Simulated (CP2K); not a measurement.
# C2H4Br2 (1,2-dibromoethane) at GFN1-xTB

Aim: the vertical ionisation energy of C2H4Br2 (1,2-dibromoethane) at GFN1-xTB, from 2 runs. 

The results are computed with CP2K 2026.2.

2 further runs of the same task are left out: 1 that didn't finish, 1 set aside as unsound or not needed.

### 1 The system as given

C2H4Br2 has 8 atoms, charge 0, and is taken as a singlet. As SMILES, `BrCCBr`. The coordinates come from a PBE0-D4/def2-TZVP relaxation. This is a higher conformer, about 8 kJ/mol above the lowest found by a separate search.

Bond lengths: Br1–C2 1.938 Å, C2–C3 1.501 Å, C3–Br4 1.938 Å, C2–H5 1.091 Å, C2–H6 1.088 Å, C3–H7 1.088 Å, C3–H8 1.090 Å. Some angles: Br1–C2–C3 113.0°, C2–C3–Br4 113.0°, Br1–C2–H5 105.8°, Br1–C2–H6 106.6°, C3–C2–H5 109.6°, C3–C2–H6 112.0°, C2–C3–H7 112.0°, C2–C3–H8 109.6°, Br4–C3–H7 106.6°, Br4–C3–H8 105.8°.

### 2 Energy and forces at GFN1-xTB

Contents of qs.inp:

```
&GLOBAL
  PROJECT_NAME qs
  RUN_TYPE ENERGY_FORCE
  PRINT_LEVEL MEDIUM
&END GLOBAL

&FORCE_EVAL
  METHOD QS
  &DFT
    ! Quickstep
    &QS
      METHOD XTB
      EPS_DEFAULT 1.0E-10
      &XTB
        GFN_TYPE 1
        CHECK_ATOMIC_CHARGES F
      &END XTB
    &END QS
    ! cluster boundary conditions
    &POISSON
      PERIODIC NONE
      POISSON_SOLVER ANALYTIC
    &END POISSON
    ! SCF settings
    &SCF
      SCF_GUESS ATOMIC
      EPS_SCF 1.0E-07
      MAX_SCF 80
      &DIAGONALIZATION
        ALGORITHM STANDARD
      &END DIAGONALIZATION
      &MIXING
        METHOD BROYDEN_MIXING
        ALPHA 0.2
        NBUFFER 8
      &END MIXING
    &END SCF
    ! extra output
    &PRINT
      &MOMENTS
        PERIODIC F
        REFERENCE COM
        MAX_MOMENT 1
      &END MOMENTS
      &MO ON
        ENERGIES T
        OCCUPATION_NUMBERS T
        NDIGITS 6
        &EACH
          QS_SCF 0
        &END EACH
        ADD_LAST NUMERIC
      &END MO
      &HIRSHFELD OFF
      &END HIRSHFELD
    &END PRINT
  &END DFT
  &SUBSYS
    ! box in angstrom
    &CELL
      ABC 11.7 11.7 10.5
      PERIODIC NONE
    &END CELL
    &COORD
      Br     3.990200     6.318600     4.561650
      C      5.672600     6.718400     5.436850
      C      6.765600     5.757100     5.071050
      Br     6.474500     3.976700     5.779250
      H      5.945000     7.723300     5.112550
      H      5.473100     6.722000     6.506150
      H      6.870800     5.649300     3.993850
      H      7.709800     6.096300     5.498250
    &END COORD
  &END SUBSYS
  ! extra output
  &PRINT
    &FORCES ON
    &END FORCES
  &END PRINT
&END FORCE_EVAL
```

Launch:

```bash
$ OMP_NUM_THREADS=1 cp2k.psmp -i qs.inp > qs.out 2>&1
```

Log:

```text
CP2K| version string:                                       CP2K version 2026.2
[...]
 GLOBAL| Method name                                                        CP2K
[...]
 GLOBAL| Run type                                                   ENERGY_FORCE
[...]
                             - Atoms:                                          8
[...]
                             - Spherical basis functions:                     34
[...]
 Number of electrons:                                                         26
[...]
     1 NoMix/Diag. 0.20E+00    0.0     0.57809031       -14.0898377243 -1.41E+01
[...]
    22 Broy./Diag. 0.20E+00    0.0     0.00000002       -14.1361987433  1.29E-08
  *** SCF run converged in    22 steps ***
[...]
 TB_DIPOLE| Moment [Debye]          0.99140721       1.09515533       0.08387808
 TB_DIPOLE| Derivative [a.u.]       0.00000000       0.00000000       0.00000000
[...]
 ENERGY| Total FORCE_EVAL ( QS ) energy [hartree]            -14.136198749207626
 FORCES| Atomic forces [hartree/bohr]
 FORCES|   Atom     x               y               z               |f|
 FORCES|      1 -7.93445317E-03 -3.89156220E-03 -4.97889019E-03   1.01434290E-02
 FORCES|      2  1.70063582E-03  5.37449930E-03  2.04614884E-03   5.99701009E-03
 FORCES|      3  5.27786111E-03  2.37802012E-03 -1.43027639E-03   5.96292613E-03
 FORCES|      4 -3.42860765E-03 -8.68192797E-03  4.02648373E-03   1.01658150E-02
 FORCES|      5  1.79550587E-03  3.51633221E-05  1.84123102E-03   2.57200495E-03
 FORCES|      6  2.80682658E-03  7.82423111E-06  5.26045496E-04   2.85570666E-03
 FORCES|      7 -2.37886602E-04  2.82599488E-03 -3.59466731E-04   2.85868037E-03
 FORCES|      8  2.01180385E-05  1.95198832E-03 -1.67127578E-03   2.56979102E-03
 FORCES| Sum     3.72846963E-16 -7.50267903E-17  2.41560244E-16
 FORCES| Total atomic force                                       4.50549918E-16
[...]
```

Wall time 1.1 s (1 thread of Intel Xeon Platinum 8488C (Sapphire Rapids), shared host); peak memory 0.19 GiB.

### 3 The doublet cation

Contents of gas.inp:

```
&GLOBAL
  PROJECT_NAME gas
  RUN_TYPE ENERGY_FORCE
  PRINT_LEVEL MEDIUM
&END

&FORCE_EVAL
  METHOD QS
  &DFT
    CHARGE 1
    MULTIPLICITY 2
    SPIN_POLARIZED T
    ! Quickstep
    &QS
      METHOD XTB
      EPS_DEFAULT 1.0E-10
      &XTB
        GFN_TYPE 1
        CHECK_ATOMIC_CHARGES F
      &END
    &END
    ! isolated system
    &POISSON
      PERIODIC NONE
      POISSON_SOLVER ANALYTIC
    &END
    &SCF
      SCF_GUESS ATOMIC
      EPS_SCF 1.0E-07
      MAX_SCF 50
      &OT
        MINIMIZER DIIS
        PRECONDITIONER FULL_ALL
      &END
      &OUTER_SCF
        EPS_SCF 1.0E-07
        MAX_SCF 10
      &END
    &END
    &PRINT
      &MOMENTS
        PERIODIC F
        REFERENCE COM
        MAX_MOMENT 1
      &END
      &MO_CUBES
        NLUMO 3
        NHOMO -1
        WRITE_CUBE F
      &END
      &HIRSHFELD OFF
      &END
    &END
  &END
  ! atoms, cell and kinds
  &SUBSYS
    &CELL
      ABC 11.7 11.7 10.5
      PERIODIC NONE
    &END
    &COORD
      Br     3.990200     6.318600     4.561650
      C      5.672600     6.718400     5.436850
      C      6.765600     5.757100     5.071050
      Br     6.474500     3.976700     5.779250
      H      5.945000     7.723300     5.112550
      H      5.473100     6.722000     6.506150
      H      6.870800     5.649300     3.993850
      H      7.709800     6.096300     5.498250
    &END
  &END
  ! extra output
  &PRINT
    &FORCES ON
    &END
  &END
&END
```

Launch:

```bash
$ OMP_NUM_THREADS=1 cp2k.psmp -i gas.inp -o gas.out
```

Log:

```text
CP2K| version string:                                       CP2K version 2026.2
[...]
 GLOBAL| Method name                                                        CP2K
[...]
 GLOBAL| Run type                                                   ENERGY_FORCE
[...]
                             - Atoms:                                          8
[...]
                             - Spherical basis functions:                     34
[...]
 Number of electrons:                                                         13
[...]
     1 OT DIIS     0.15E+00    0.0     0.02387075       -13.5380068067 -1.35E+01
[...]
    29 OT DIIS     0.15E+00    0.0     0.00000010       -13.5673958616 -5.90E-11
  *** SCF run converged in    29 steps ***
[...]
 TB_DIPOLE| Moment [Debye]          3.00952568       3.32465331       0.25466201
 TB_DIPOLE| Derivative [a.u.]       0.00000000       0.00000000       0.00000000
[...]
 ENERGY| Total FORCE_EVAL ( QS ) energy [hartree]            -13.567395861669985
 FORCES| Atomic forces [hartree/bohr]
 FORCES|   Atom     x               y               z               |f|
 FORCES|      1 -7.90709018E-03 -2.20890039E-03  4.75428700E-04   8.22358489E-03
 FORCES|      2 -7.47207806E-04  9.15223129E-03 -1.02778966E-02   1.37824822E-02
 FORCES|      3  8.33855402E-03 -7.22007914E-04  1.09489235E-02   1.37815712E-02
 FORCES|      4 -1.34830188E-03 -8.03232380E-03 -1.25041881E-03   8.24012687E-03
 FORCES|      5  1.78253716E-03  9.77793216E-04  1.05381121E-03   2.28998611E-03
 FORCES|      6  5.31737277E-04 -1.67119834E-03  2.10463641E-03   2.73955157E-03
 FORCES|      7 -1.54928385E-03  5.42190573E-04 -2.24088952E-03   2.77773953E-03
 FORCES|      8  8.99055253E-04  1.96221536E-03 -8.13594816E-04   2.30662654E-03
 FORCES| Sum     1.06577074E-16  2.26815094E-16  6.44016090E-17
 FORCES| Total atomic force                                       2.58749545E-16
[...]
```

Run time: 1.6 s. Hardware: 1 thread of Intel Xeon Platinum 8488C (Sapphire Rapids), shared host; peak memory 0.2 GiB.

### 4 Summary of results

Level: GFN1-xTB.

| quantity | value |
| --- | --- |
| singlet C2H4Br2: total energy | -14.13620 Eh |
| singlet C2H4Br2: dipole moment (from atomic charges alone) | 1.48 D |
| singlet C2H4Br2: HOMO energy | -11.60 eV |
| singlet C2H4Br2: dispersion energy | -7.89 kJ/mol |
| singlet C2H4Br2: largest force on an atom | 0.523 eV/Å |
| doublet cation: total energy | -13.56740 Eh |
| doublet cation: HOMO energy (highest over α and β) | -19.20 eV |
| doublet cation: dispersion energy | -7.89 kJ/mol |
| doublet cation: largest force on an atom | 0.709 eV/Å |
| vertical ionisation energy (to the doublet cation) | 15.478 eV |

The vertical ionisation energy comes to 15.48 eV (1493 kJ/mol). The largest force (singlet C2H4Br2) is 0.52 eV/Å: the shape isn't a stationary point for this species at this level. No empirical shift is applied, and without it xTB methods put this difference several eV too high. The dipole (singlet C2H4Br2) comes from point charges on the atoms alone, without atomic dipoles, so it is partial.
